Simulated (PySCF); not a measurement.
**Solver options tried on H2MoO2**

The same problem is solved with other solver options, one edit a run.

Method: each script names its method and basis; program: PySCF 2.14.0.

3 further runs of the same task are left out: 3 that didn't finish. Runs told in other sessions of the task aren't counted.

## (1) The system as given

H2MoO2: 5 atoms, charge 0, spin multiplicity 1.

Bond lengths: Mo1–O2 1.663 Å, Mo1–O3 1.663 Å, Mo1–H4 1.716 Å, Mo1–H5 1.716 Å. Angles: O2–Mo1–O3 108.8°, O2–Mo1–H4 107.0°, O2–Mo1–H5 107.0°, O3–Mo1–H4 107.0°, O3–Mo1–H5 107.0°, H4–Mo1–H5 119.8°.

Geometry (Å):

```
Mo    0.0000    0.0000    0.2216
O     0.0000    1.3526   -0.7465
O     0.0000   -1.3526   -0.7465
H     1.4843    0.0000    1.0826
H    -1.4843    0.0000    1.0826
```

## (2) The base run

input.py reads:

```python
from pyscf import gto, scf, tdscf

mol = gto.M(
    atom='Mo 0 0 0.2216; O 0 1.3526 -0.7465; O 0 -1.3526 -0.7465; H 1.4843 0 1.0826; H -1.4843 0 1.0826',
    basis='ano-rcc-vdzp',
    charge=0,
    spin=0,
    verbose=3,
)
mf = scf.RHF(mol)
mf = mf.sfx2c1e()
mf.level_shift = 0.3
mf.kernel()
td = tdscf.TDA(mf)
td.nstates = 8
td.kernel()
td.analyze()
mf.dip_moment()
print('orbital energies (hartree):', mf.mo_energy[..., max(0, mol.nelec[1]-3):mol.nelec[0]+3].round(4))
```

Command:

```sh
$ OMP_NUM_THREADS=1 python input.py
```

What it wrote:

```text
converged SCF energy = -4197.08953725769
Excitation energies (eV)
[4.71832237 5.476109   5.59972101 6.11071835 6.22283688 6.23455853
 6.37628404 7.02588425]

** Singlet excitation energies and oscillator strengths **
Excited State   1:      4.71832 eV    262.77 nm  f=0.0017
Excited State   2:      5.47611 eV    226.41 nm  f=0.0016
Excited State   3:      5.59972 eV    221.41 nm  f=0.0036
Excited State   4:      6.11072 eV    202.90 nm  f=0.0616
Excited State   5:      6.22284 eV    199.24 nm  f=0.0113
Excited State   6:      6.23456 eV    198.87 nm  f=0.0060
Excited State   7:      6.37628 eV    194.45 nm  f=0.0016
Excited State   8:      7.02588 eV    176.47 nm  f=0.0102
Dipole moment(X, Y, Z, Debye): -0.00000, -0.00000,  3.46394
orbital energies (hartree): [-0.5236 -0.5133 -0.4876 -0.0268  0.0361  0.0434]
```

It took 40 s on 1 thread of Arm Neoverse N1, shared host; peak memory 0.2 GiB.

In short: E(SCF) = -4197.089537 Eh, μ = 3.46 D, excitations 4.72, 5.48, 5.60, 6.11, 6.22 eV.

The absorption lines that the run found.

| excitation energy (eV) | relative intensity |
| --- | --- |
| 4.72 | 3 |
| 5.48 | 3 |
| 5.60 | 6 |
| 6.11 | 100 |
| 6.22 | 18 |
| 6.23 | 10 |
| 6.38 | 3 |
| 7.03 | 17 |

## (3) Point-group symmetry on

Variant 1 changes point-group symmetry: off → on.

input.py, as its differences from that of step 2:

```diff
@@ -7,2 +7,3 @@
     spin=0,
+    symmetry=True,
     verbose=3,
```

Command:

```sh
$ OMP_NUM_THREADS=1 python input.py
```

What it wrote:

```text
converged SCF energy = -4197.08953725774
Excitation energies (eV)
[4.71832237 5.476109   5.59972101 6.11071835 6.22283688 6.23455853
 6.37628404 7.02588425]

** Singlet excitation energies and oscillator strengths **
Excited State   1:   B2      4.71832 eV    262.77 nm  f=0.0017
Excited State   2:   B2      5.47611 eV    226.41 nm  f=0.0016
Excited State   3:   B1      5.59972 eV    221.41 nm  f=0.0036
Excited State   4:   A1      6.11072 eV    202.90 nm  f=0.0616
Excited State   5:   B2      6.22284 eV    199.24 nm  f=0.0113
Excited State   6:   A1      6.23456 eV    198.87 nm  f=0.0060
Excited State   7:   B1      6.37628 eV    194.45 nm  f=0.0016
Excited State   8:   B2      7.02588 eV    176.47 nm  f=0.0102
Dipole moment(X, Y, Z, Debye): -0.00000,  0.00000,  3.46394
orbital energies (hartree): [-0.5236 -0.5133 -0.4876 -0.0268  0.0361  0.0434]
```

It took 40 s on 1 thread of Arm Neoverse N1, shared host; peak memory 0.2 GiB.

Outcome: E(SCF) = -4197.089537 Eh (no change), μ = 3.46 D, excitations 4.72, 5.48, 5.60, 6.11, 6.22 eV.

The absorption lines that the run found.

excitation energy (eV) (relative intensity): 4.72 (3), 5.48 (3), 5.60 (6), 6.11 (100), 6.22 (18), 6.23 (10), 6.38 (3), 7.03 (17)

## (4) Damping 0.2

Variant 2 changes damping: none → 0.2.

input.py, as its differences from that of step 2:

```diff
@@ -12,2 +12,4 @@
 mf.level_shift = 0.3
+mf.damp = 0.2
+mf.diis_start_cycle = 8
 mf.kernel()
```

Command:

```sh
$ OMP_NUM_THREADS=1 python input.py
```

What it wrote:

```text
converged SCF energy = -4197.08953725768
Excitation energies (eV)
[4.71831717 5.47609336 5.59970341 6.11071712 6.22281466 6.23454012
 6.37627711 7.02587439]

** Singlet excitation energies and oscillator strengths **
Excited State   1:      4.71832 eV    262.77 nm  f=0.0017
Excited State   2:      5.47609 eV    226.41 nm  f=0.0016
Excited State   3:      5.59970 eV    221.41 nm  f=0.0036
Excited State   4:      6.11072 eV    202.90 nm  f=0.0616
Excited State   5:      6.22281 eV    199.24 nm  f=0.0113
Excited State   6:      6.23454 eV    198.87 nm  f=0.0060
Excited State   7:      6.37628 eV    194.45 nm  f=0.0016
Excited State   8:      7.02587 eV    176.47 nm  f=0.0102
Dipole moment(X, Y, Z, Debye): -0.00000, -0.00000,  3.46391
orbital energies (hartree): [-0.5236 -0.5133 -0.4876 -0.0268  0.0361  0.0434]
```

Wall time 40 s (1 thread of Arm Neoverse N1, shared host).

This run: E(SCF) = -4197.089537 Eh (no change), μ = 3.46 D, excitations 4.72, 5.48, 5.60, 6.11, 6.22 eV.

The script also starts DIIS later, which adds to the count of cycles.

The absorption lines that the run found.

| excitation energy (eV) | relative intensity |
| --- | --- |
| 4.72 | 3 |
| 5.48 | 3 |
| 5.60 | 6 |
| 6.11 | 100 |
| 6.22 | 18 |
| 6.23 | 10 |
| 6.38 | 3 |
| 7.03 | 17 |

## (5) DIIS space 2

Variant 3 changes DIIS space: default → 2.

input.py, as its differences from that of step 2:

```diff
@@ -12,2 +12,3 @@
 mf.level_shift = 0.3
+mf.diis_space = 2
 mf.kernel()
```

Command:

```sh
$ OMP_NUM_THREADS=1 python input.py
```

What it wrote:

```text
converged SCF energy = -4197.08953725672
Excitation energies (eV)
[4.71833786 5.47610967 5.59958315 6.11067788 6.22287138 6.23446966
 6.37627164 7.02587614]

** Singlet excitation energies and oscillator strengths **
Excited State   1:      4.71834 eV    262.77 nm  f=0.0017
Excited State   2:      5.47611 eV    226.41 nm  f=0.0016
Excited State   3:      5.59958 eV    221.42 nm  f=0.0036
Excited State   4:      6.11068 eV    202.90 nm  f=0.0616
Excited State   5:      6.22287 eV    199.24 nm  f=0.0113
Excited State   6:      6.23447 eV    198.87 nm  f=0.0060
Excited State   7:      6.37627 eV    194.45 nm  f=0.0016
Excited State   8:      7.02588 eV    176.47 nm  f=0.0102
Dipole moment(X, Y, Z, Debye): -0.00000,  0.00000,  3.46391
orbital energies (hartree): [-0.5236 -0.5133 -0.4876 -0.0268  0.0361  0.0434]
```

Run time: 41 s. Hardware: 1 thread of Arm Neoverse N1, shared host.

Result: E(SCF) = -4197.089537 Eh (no change), μ = 3.46 D, excitations 4.72, 5.48, 5.60, 6.11, 6.22 eV.

Spectrum from the printed roots.

excitation energy (eV) (relative intensity): 4.72 (3), 5.48 (3), 5.60 (6), 6.11 (100), 6.22 (18), 6.23 (10), 6.38 (3), 7.03 (17)

## (6) Comparison

```csv
run,E(SCF) (hartree),from base (eV),gap (eV),SCF dipole (D),after the SCF
base,-4197.089537,0,12.54,3.46,lowest root found 4.72 eV
point-group symmetry on,-4197.089537,0.0000,12.54,3.46,lowest root found 4.72 eV
damping 0.2,-4197.089537,0.0000,12.54,3.46,lowest root found 4.72 eV
DIIS space 2,-4197.089537,0.0000,12.54,3.46,lowest root found 4.72 eV
```

Wall time on 1 thread of Arm Neoverse N1, shared host, start-up included: base 40 s; point-group symmetry on 40 s; damping 0.2 40 s; DIIS space 2 41 s.

In words: The SCF energy stays the same, to the digits that matter, with point-group symmetry on or damping 0.2 or DIIS space 2.
